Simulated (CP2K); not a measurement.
# C5H10Br2 (SMILES CC(Br)C(C)(C)Br): GFN2-xTB

Aim: the vertical electron affinity of C5H10Br2 at GFN2-xTB, from 2 runs. 

Program for the calculation: CP2K 2026.2.

3 further runs of the same task are left out: 2 that didn't finish, 1 set aside as unsound or not needed.

**1. The system as given**

C5H10Br2: 17 atoms, total charge 0, spin state singlet. SMILES: `CC(Br)C(C)(C)Br`. The coordinates come from a GFN2-xTB relaxation. This is one conformer, not always the lowest.

Bond lengths: C1–C2 1.518 Å, C2–Br3 1.984 Å, C2–C4 1.527 Å, C4–C5 1.521 Å, C4–C6 1.517 Å, C4–Br7 2.013 Å, C1–H8 1.088 Å, C1–H9 1.087 Å, C1–H10 1.088 Å, C2–H11 1.093 Å, C5–H12 1.089 Å, C5–H13 1.089 Å, C5–H14 1.088 Å, C6–H15 1.089 Å, C6–H16 1.088 Å, C6–H17 1.089 Å. Some angles: C1–C2–Br3 107.7°, C1–C2–C4 115.9°, Br3–C2–C4 109.1°, C2–C4–C5 112.1°, C2–C4–C6 113.9°, C2–C4–Br7 105.1°, C5–C4–C6 111.4°, C5–C4–Br7 106.0°, C6–C4–Br7 107.6°, C1–C2–H11 110.2°.

**2. The energy at GFN2-xTB**

Input file molecule.pdb:

```
HETATM    1 C    MOL A   1      -1.713  -0.251   1.140  1.00  0.00           C
HETATM    2 C    MOL A   1      -0.201  -0.261   1.008  1.00  0.00           C
HETATM    3 Br   MOL A   1       0.500   1.313   1.992  1.00  0.00          BR
HETATM    4 C    MOL A   1       0.345  -0.242  -0.418  1.00  0.00           C
HETATM    5 C    MOL A   1       1.865  -0.268  -0.449  1.00  0.00           C
HETATM    6 C    MOL A   1      -0.208   0.882  -1.274  1.00  0.00           C
HETATM    7 Br   MOL A   1      -0.257  -1.981  -1.233  1.00  0.00          BR
HETATM    8 H    MOL A   1      -1.990  -0.325   2.190  1.00  0.00           H
HETATM    9 H    MOL A   1      -2.138   0.667   0.742  1.00  0.00           H
HETATM   10 H    MOL A   1      -2.144  -1.100   0.613  1.00  0.00           H
HETATM   11 H    MOL A   1       0.218  -1.119   1.540  1.00  0.00           H
HETATM   12 H    MOL A   1       2.265   0.680  -0.092  1.00  0.00           H
HETATM   13 H    MOL A   1       2.256  -1.068   0.178  1.00  0.00           H
HETATM   14 H    MOL A   1       2.220  -0.425  -1.465  1.00  0.00           H
HETATM   15 H    MOL A   1       0.237   0.848  -2.267  1.00  0.00           H
HETATM   16 H    MOL A   1      -1.288   0.807  -1.385  1.00  0.00           H
HETATM   17 H    MOL A   1       0.035   1.842  -0.822  1.00  0.00           H
END
```

Input file run.inp:

```
&FORCE_EVAL
 METHOD Quickstep
 &DFT
  &QS
   METHOD XTB
   EPS_DEFAULT 1.0E-10
   &XTB
    GFN_TYPE TBLITE
    &TBLITE
     METHOD GFN2
    &END TBLITE
    CHECK_ATOMIC_CHARGES F
   &END XTB
  &END QS
  &POISSON
   PERIODIC NONE
   POISSON_SOLVER ANALYTIC
  &END POISSON
  &SCF
   SCF_GUESS ATOMIC
   EPS_SCF 1.0E-06
   MAX_SCF 150
   ADDED_MOS 4
   &DIAGONALIZATION
    ALGORITHM STANDARD
   &END DIAGONALIZATION
   &MIXING
    METHOD DIRECT_P_MIXING
    ALPHA 0.4
   &END MIXING
   &SMEAR ON
    METHOD FERMI_DIRAC
    ELECTRONIC_TEMPERATURE [K] 300
   &END SMEAR
  &END SCF
  &PRINT
   &MOMENTS
    PERIODIC F
    REFERENCE COM
    MAX_MOMENT 1
   &END MOMENTS
   &MO ON
    ENERGIES T
    OCCUPATION_NUMBERS T
    NDIGITS 6
    &EACH
     QS_SCF 0
    &END EACH
    ADD_LAST NUMERIC
   &END MO
   &HIRSHFELD OFF
   &END HIRSHFELD
  &END PRINT
 &END DFT
 &SUBSYS
  &CELL
   ABC 16.4 15.8 16.5
   PERIODIC NONE
  &END CELL
  &TOPOLOGY
   COORD_FILE_NAME molecule.pdb
   COORD_FILE_FORMAT PDB
   CONN_FILE_FORMAT OFF
   &CENTER_COORDINATES
   &END CENTER_COORDINATES
  &END TOPOLOGY
 &END SUBSYS
&END FORCE_EVAL
&GLOBAL
 PROJECT_NAME run
 RUN_TYPE ENERGY
 PRINT_LEVEL MEDIUM
&END GLOBAL
```

Started as:

```
$ OMP_NUM_THREADS=1 cp2k.psmp -i run.inp > run.out 2>&1
```

What it wrote:

```text
CP2K| version string:                                       CP2K version 2026.2
 CP2K| Input file name                                                   run.inp

 GLOBAL| Basis set file name                                           BASIS_SET
 GLOBAL| Potential file name                                           POTENTIAL
 GLOBAL| Coordinate file name                                       molecule.pdb
 GLOBAL| Method name                                                        CP2K
 GLOBAL| Project name                                                        run
 GLOBAL| Run type                                                         ENERGY
 GLOBAL| FFT library                                                       FFTW3
 GLOBAL| Diagonalization library                                       ScaLAPACK
 GLOBAL| Global print level                                               MEDIUM
 GLOBAL| Total number of message passing processes                             1
 GLOBAL| Number of threads for this process                                    1
 GLOBAL| CPU model name                                 Intel(R) Xeon(R) 6975P-C

 CELL| Volume [angstrom^3]:                                          4275.480000
 CELL| Vector a [angstrom]:      16.400     0.000     0.000   |a| =    16.400000
 CELL| Vector b [angstrom]:       0.000    15.800     0.000   |b| =    15.800000
 CELL| Vector c [angstrom]:       0.000     0.000    16.500   |c| =    16.500000
 CELL| Angle (b,c), alpha [degree]:                                    90.000000
 CELL| Angle (a,c), beta  [degree]:                                    90.000000
 CELL| Angle (a,b), gamma [degree]:                                    90.000000
 CELL| Numerically orthorhombic:                                             YES
 CELL| Periodicity                                                          NONE

                  #####   #####        #     #   #     #       #
                 #     # #     #      #    ##### #     #   # #####  ####
                 #     # #           #       #   ###   #       #   #    #
                 #     #  #####     #        #   #  #  #   #   #   ######
                 #   # #       #   #         #   #   # #   #   #   #
                 #    #  #     #  #          #   #  #  # # #   #    #   #
                  #### #  #####  #           #   ###   ##  #   #     ###

                                   GFN2-xTB
                                 Version 0.0

 xTB| Parameter file                                             xTB1_parameters
 xTB| Basis expansion STO-NG                                                   6
 xTB| Basis expansion STO-NG for Hydrogen                                      4
 xTB| Repulsive pair potential accuracy                               0.1000E-09
 xTB| Repulsive enhancement factor                                      0.000000
 xTB| Halogen interaction potential                                            T
 xTB| Halogen interaction potential cutoff radius                         20.000
 xTB| Nonbonded interactions                                                   F
 xTB| vdW potential type:                                              DFTD3(BJ)
 xTB| D3 Dispersion: Parameter                                         dftd3.dat
 xTB| Huckel constants ks kp kd                        1.850     2.250     2.000
 xTB| Huckel constants ksp k2sh                                  2.080     2.850
 xTB| Mataga-Nishimoto exponent                                            2.000
 xTB| Repulsion potential exponent                                         1.500
 xTB| Coordination number scaling kcn(s) kcn(p) kc     0.006    -0.003    -0.005
 xTB| Electronegativity scaling                                           -0.007
 xTB| Halogen potential scaling kxr kx2                          1.300     0.440
 xTB| SCC mixer:                                                       AUTO
 xTB| tblite accuracy:                                                 1.000E+00
 xTB| tblite SCC mixer damping:                                            0.400
 xTB| tblite SCC mixer iterations:                                           250
 xTB| tblite SCC mixer memory:                                               250
 xTB| tblite SCC mixer solver:                                         GVD
 xTB| tblite SCC mixer omega0:                                         1.000E-02
 xTB| tblite SCC mixer min weight:                                     1.000E+00
 xTB| tblite SCC mixer max weight:                                     1.000E+05
 xTB| tblite SCC mixer weight factor:                                  1.000E-02

 ATOMIC KIND INFORMATION

  1. Atomic kind: C                                     Number of atoms:       5

     Orbital Basis Set                                                 C _STO-4G

       Number of orbital shell sets:                                           2
       Number of orbital shells:                                               2
       Number of primitive Cartesian functions:                                8
       Number of Cartesian basis functions:                                    4
       Number of spherical basis functions:                                    4
       Norm type:                                                              3

     AE Potential information for                                         Carbon
       Gaussian exponent of the core charge distribution:               3.373250
       Electronic configuration (s p d ...):                       2   2   0   0

  2. Atomic kind: BR                                    Number of atoms:       2

     Orbital Basis Set                                                 BR_STO-4G

       Number of orbital shell sets:                                           3
       Number of orbital shells:                                               3
       Number of primitive Cartesian functions:                               11
       Number of Cartesian basis functions:                                   10
       Number of spherical basis functions:                                    9
       Norm type:                                                              3

     AE Potential information for                                        Bromine
       Gaussian exponent of the core charge distribution:               1.538935
       Electronic configuration (s p d ...):                       2   5   0   0

  3. Atomic kind: H                                     Number of atoms:      10

     Orbital Basis Set                                                 H _STO-3G

       Number of orbital shell sets:                                           1
       Number of orbital shells:                                               1
       Number of primitive Cartesian functions:                                3
       Number of Cartesian basis functions:                                    1
       Number of spherical basis functions:                                    1
       Norm type:                                                              3

     AE Potential information for                                       Hydrogen
       Gaussian exponent of the core charge distribution:              12.500000
       Electronic configuration (s p d ...):                       1   0   0   0

 MOLECULE KIND INFORMATION

 All atoms are their own molecule, skipping detailed information

 TOTAL NUMBERS AND MAXIMUM NUMBERS

  Total number of            - Atomic kinds:                                   3
                             - Atoms:                                         17
                             - Shell sets:                                    26
                             - Shells:                                        26
                             - Primitive Cartesian functions:                 92
                             - Cartesian basis functions:                     50
                             - Spherical basis functions:                     48

  Maximum angular momentum of the orbital basis functions:                     2

 MODULE QUICKSTEP: ATOMIC COORDINATES IN ANGSTROM

   Atom Kind Element         X             Y             Z       Z(eff)     Mass
      1    1 C     6      6.426500      7.718500      9.428500   4.0000  12.0107
      2    1 C     6      7.938500      7.708500      9.296500   4.0000  12.0107
      3    2 BR   35      8.639500      9.282500     10.280500   7.0000  79.9040
[... 13 lines of this table left out ...]
     17    3 H     1      8.174500      9.811500      7.466500   1.0000   1.0079

 SCF PARAMETERS         Density guess:                                    ATOMIC
                        --------------------------------------------------------
                        max_scf:                                             150
                        max_scf_history:                                       0
                        max_diis:                                              4
                        --------------------------------------------------------
                        eps_scf:                                        1.00E-06
                        eps_scf_history:                                0.00E+00
                        eps_diis:                                       1.00E-01
                        eps_eigval:                                     1.00E-05
                        --------------------------------------------------------
                        level_shift [a.u.]:                             0.000000
                        added MOs                                        26    0
                        --------------------------------------------------------
                        Mixing method:                           DIRECT_P_MIXING
                        --------------------------------------------------------
                        Smear method:                                FERMI_DIRAC
                        Electronic temperature [K]:                        300.0
                        Electronic temperature [a.u.]:                  9.50E-04
                        Accuracy threshold:                             1.00E-10
                        --------------------------------------------------------
                        No outer SCF

 PW_GRID| Information for grid number                                          1
 PW_GRID| Cutoff [a.u.]                                                      1.0
 PW_GRID| spherical cutoff:                                                   NO
 PW_GRID|   Bounds   1             -7       7                Points:          15
 PW_GRID|   Bounds   2             -7       7                Points:          15
 PW_GRID|   Bounds   3             -7       7                Points:          15
 PW_GRID| Volume element (a.u.^3)   8.549         Volume (a.u.^3)     28852.3695
 PW_GRID| Grid span                                                    FULLSPACE

 POISSON| Solver                                                        ANALYTIC
 POISSON| Periodicity                                                       NONE

 Extrapolation method: initial_guess

 Number of electrons:                                                         44
 Number of occupied orbitals:                                                 22
 Number of molecular orbitals:                                                48

 Number of orbital functions:                                                 48
 Number of independent orbital functions:                                     48

 SCF WAVEFUNCTION OPTIMIZATION

  Step     Update method      Time    Convergence         Total energy    Change
  ------------------------------------------------------------------------------
     1 TBLite/Diag 0.40E+00    0.0     0.53666221       -23.6022430380 -2.36E+01
     2 TBLite/Diag 0.40E+00    0.0     0.59624477       -23.8494051817 -2.47E-01
     3 TBLite/Diag 0.40E+00    0.0     0.18615177       -23.9872448755 -1.38E-01
     4 TBLite/Diag 0.40E+00    0.0     0.01347076       -23.9880978222 -8.53E-04
     5 TBLite/Diag 0.40E+00    0.0     0.00860020       -23.9882067126 -1.09E-04
     6 TBLite/Diag 0.40E+00    0.0     0.00480879       -23.9882696104 -6.29E-05
     7 TBLite/Diag 0.40E+00    0.0     0.00599053       -23.9883581715 -8.86E-05
     8 TBLite/Diag 0.40E+00    0.0     0.00069708       -23.9883592818 -1.11E-06
     9 TBLite/Diag 0.40E+00    0.0     0.00027199       -23.9883593995 -1.18E-07
    10 TBLite/Diag 0.40E+00    0.0     0.00013131       -23.9883594436 -4.41E-08
    11 TBLite/Diag 0.40E+00    0.0     0.00015068       -23.9883594597 -1.61E-08
    12 TBLite/Diag 0.40E+00    0.0     0.00003385       -23.9883594607 -1.06E-09
    13 TBLite/Diag 0.40E+00    0.0     0.00001226       -23.9883594610 -2.91E-10
    14 TBLite/Diag 0.40E+00    0.0     0.00000637       -23.9883594611 -1.18E-10
    15 TBLite/Diag 0.40E+00    0.0     0.00000712       -23.9883594612 -6.08E-11
    16 TBLite/Diag 0.40E+00    0.0     0.00000165       -23.9883594612 -3.10E-12
    17 TBLite/Diag 0.40E+00    0.0     0.00000009       -23.9883594612 -7.11E-15

  *** SCF run converged in    17 steps ***

  Core Hamiltonian energy:                                    -24.22952597115924
  Repulsive potential energy:                                   0.23432297175448
  Electrostatic energy:                                         0.02182651775712
  Self-consistent dispersion energy:                           -0.01503931203419
  Non-self consistent dispersion energy:                        0.00005633247484
  Correction for halogen bonding:                               0.00000000000000
  Electronic entropic energy:                                  -0.00000000000000
  Fermi energy:                                                -0.28888805843745

  Total energy:                                               -23.98835946120698
  Total energy (extrapolated to T->0):                        -23.98835946120698

 MULLIKEN POPULATION ANALYSIS

  # Atom   Element   Kind        Atomic population                    Net charge
       1     C          1                 4.101176                     -0.101176
       2     C          1                 3.934963                      0.065037
       4     C          1                 3.902711                      0.097289
[... 13 lines of this table left out ...]
      17     H          3                 0.940440                      0.059560
 # Total charge                          44.000000                      0.000000

 TB_DIPOLE| Dipole type                                             non-periodic
 TB_DIPOLE| Ref. Point [Bohr]      15.54695912      14.61437859      16.15574133
 TB_DIPOLE| Moment [a.u.]          -0.09156363       0.24862825      -0.18781482
 TB_DIPOLE| Moment [Debye]         -0.23273150       0.63194993      -0.47737761
 TB_DIPOLE| Derivative [a.u.]       0.00000000       0.00000000       0.00000000

 MO| EIGENVALUES AND OCCUPATION NUMBERS
 MO|
 MO|  Index      Eigenvalue [a.u.]        Eigenvalue [eV]             Occupation
 MO|      1              -0.844226             -22.972545               2.000000
 MO|      2              -0.842078             -22.914117               2.000000
 MO|      3              -0.671721             -18.278451               2.000000
[... 44 lines of this table left out ...]
 MO|     48               0.375438              10.216198               0.000000
 MO| Sum:                                                              44.000000
 MO| E(Fermi):           -0.288888 a.u.         -7.861044 eV
 MO| Band gap:            0.155478 a.u.          4.230773 eV

 ENERGY| Total FORCE_EVAL ( QS ) energy [hartree]            -23.988359461206983

 MEMORY| Estimated peak process memory [MiB]                                 189

 -------------------------------------------------------------------------------
 ----                             MULTIGRID INFO                            ----
 -------------------------------------------------------------------------------
 total grid count     :           506              cutoff [a.u.]            1.00

 -------------------------------------------------------------------------------
 -                                                                             -
 -                                T I M I N G                                  -
 -                                                                             -
 -------------------------------------------------------------------------------
 SUBROUTINE                       CALLS  ASD         SELF TIME        TOTAL TIME
                                MAXIMUM       AVERAGE  MAXIMUM  AVERAGE  MAXIMUM
 CP2K                                 1  1.0    0.004    0.004    0.076    0.076
 qs_energies                          1  2.0    0.000    0.000    0.065    0.065
 scf_env_do_scf                       1  3.0    0.000    0.000    0.058    0.058
 scf_env_do_scf_inner_loop           17  4.0    0.007    0.007    0.058    0.058
 qs_scf_new_mos                      17  5.0    0.000    0.000    0.036    0.036
 calculate_dm_sparse                 18  6.0    0.000    0.000    0.016    0.016
 cp_dbcsr_plus_fm_fm_t               18  7.0    0.000    0.000    0.016    0.016
 qs_ks_update_qs_env                 17  5.0    0.000    0.000    0.013    0.013
 rebuild_ks_matrix                   17  6.0    0.000    0.000    0.012    0.012
 build_tblite_ks_matrix              17  7.0    0.012    0.012    0.012    0.012
 dbcsr_multiply_generic              18  8.0    0.001    0.001    0.011    0.011
 copy_dbcsr_to_fm                    35  6.4    0.000    0.000    0.009    0.009
 eigensolver                         18  6.0    0.001    0.001    0.009    0.009
 dbcsr_complete_redistribute         71  8.2    0.005    0.005    0.009    0.009
 cp_fm_syevd                         18  7.0    0.000    0.000    0.007    0.007
 -------------------------------------------------------------------------------

 -------------------------------------------------------------------------------
```

Wall time 1.1 s (1 thread of Intel Xeon 6975P-C (Granite Rapids), shared host); peak memory 0.18 GiB.

[end of part 1 of 2]
